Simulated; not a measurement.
# BGeH6NO2: comparison of dispersion corrections, by script

A script is to give a comparison of dispersion corrections; the system is BGeH6NO2. SMILES: [NH2][GeH2][B](O)O.

Program: an electronic-structure code through its Python package. The levels of theory stand in the script. These are calculated values, not measurements.

## (1) The structure

Bond lengths: N1–Ge2 1.800 Å, Ge2–B3 2.009 Å, B3–O4 1.553 Å, B3–O5 1.463 Å, N1–H6 1.102 Å, N1–H7 1.036 Å, Ge2–H8 1.527 Å, Ge2–H9 1.597 Å, O4–H10 1.000 Å, O5–H11 0.983 Å. Angles: N1–Ge2–B3 108.7°, N1–Ge2–H8 110.3°, N1–Ge2–H9 109.9°, B3–Ge2–H8 108.5°, B3–Ge2–H9 110.3°, H8–Ge2–H9 109.2°, Ge2–N1–H6 108.9°, Ge2–N1–H7 109.6°, H6–N1–H7 103.7°, Ge2–B3–O4 120.2°, Ge2–B3–O5 121.6°, O4–B3–O5 118.1°, B3–O4–H10 99.2°, B3–O5–H11 101.5°.

The script holds or builds the structure itself.

## (2) The code

bgeh6no2.py

```python
"""Dispersion corrections for BGeH6NO2."""

from dataclasses import dataclass

import dft as az


@dataclass
class Settings:
    basis_set: str = "def2-SVP"


opts = Settings()

GEOMETRY = """
N    -1.91600    0.07740    0.48610
Ge   -0.30030   -0.51060    1.01830
B     1.02990   -0.14990   -0.44370
O     2.30130    0.69370   -0.15240
O     0.88320   -0.73790   -1.77530
H    -1.84620    1.15250    0.25430
H    -2.16020   -0.35400   -0.42310
H    -0.34280   -2.01570    1.27530
H     0.13620    0.23810    2.36020
H     1.93630    1.60440   -0.34570
H     0.34410   -0.05500   -2.23350
"""

molecule = az.Crystal.molecule()
for line in GEOMETRY.strip().splitlines():
    symbol, *xyz = line.split()
    molecule = molecule.atom(symbol, [float(v) for v in xyz])

calc = molecule.calculation().basis(gaussian=opts.basis_set)
for name in ["r2scan", "revpbe"]:
    for correction in ("d3bj", "d4"):
        report = calc.functional(name, dispersion=correction).run(threads=1).report
        print(f"{name:8s} {correction:5s} total {report['free_energy_ev']:.5f} eV, of which dispersion {1000 * report['dispersion']['energy']['ev']:.2f} meV")
```

## (3) Running it

Started as:

```console
> python bgeh6no2.py
```

Output:

```text
DeckWarning: the engine holds no damping parameters fitted to this dispersion correction and functional, so the run takes those fitted to r2scan beside the three-body term, which d3bj leaves out (hamiltonian.dispersion, under Limitations)
r2scan   d3bj  total -62861.78952 eV, of which dispersion -59.55 meV
r2scan   d4    total -62861.78171 eV, of which dispersion -51.74 meV
revpbe   d3bj  total -62859.42360 eV, of which dispersion -498.57 meV
revpbe   d4    total -62859.52632 eV, of which dispersion -601.29 meV
```

(Warnings from the package without file and line.)

It took 20 s on 1 thread of Arm Neoverse V2, shared host; peak memory 0.24 GiB.

## (4) What each run gave

The 4 runs, in the order started:

```tsv
run	functional	dispersion	energy (eV)	SCF cycles	CPU time (s)
1	r2scan	d3bj	-62861.7895	19	6.6
2	r2scan	d4	-62861.7817	19	6.6
3	revpbe	d3bj	-62859.4236	20	2.9
4	revpbe	d4	-62859.5263	20	2.9
```

Totals hang on method, basis and potentials, so only like runs compare.

## (5) Summary of results

```
         quantity                  value
dispersion energy  -601.29 to -51.74 meV
    runs compared                      4
```

**Reading.** The dispersion term depends on the functional it is damped for, so it isn't a property of the molecule alone. All 4 runs converged, in 19 to 20 cycles. Notes:
- The geometry is a force-field or estimated start, not a minimum of this method, and the basis set is short of its limit. D4 holds the three-body term, and d3bj doesn't.
- A dispersion term here runs with damping parameters fitted for another variant or functional.
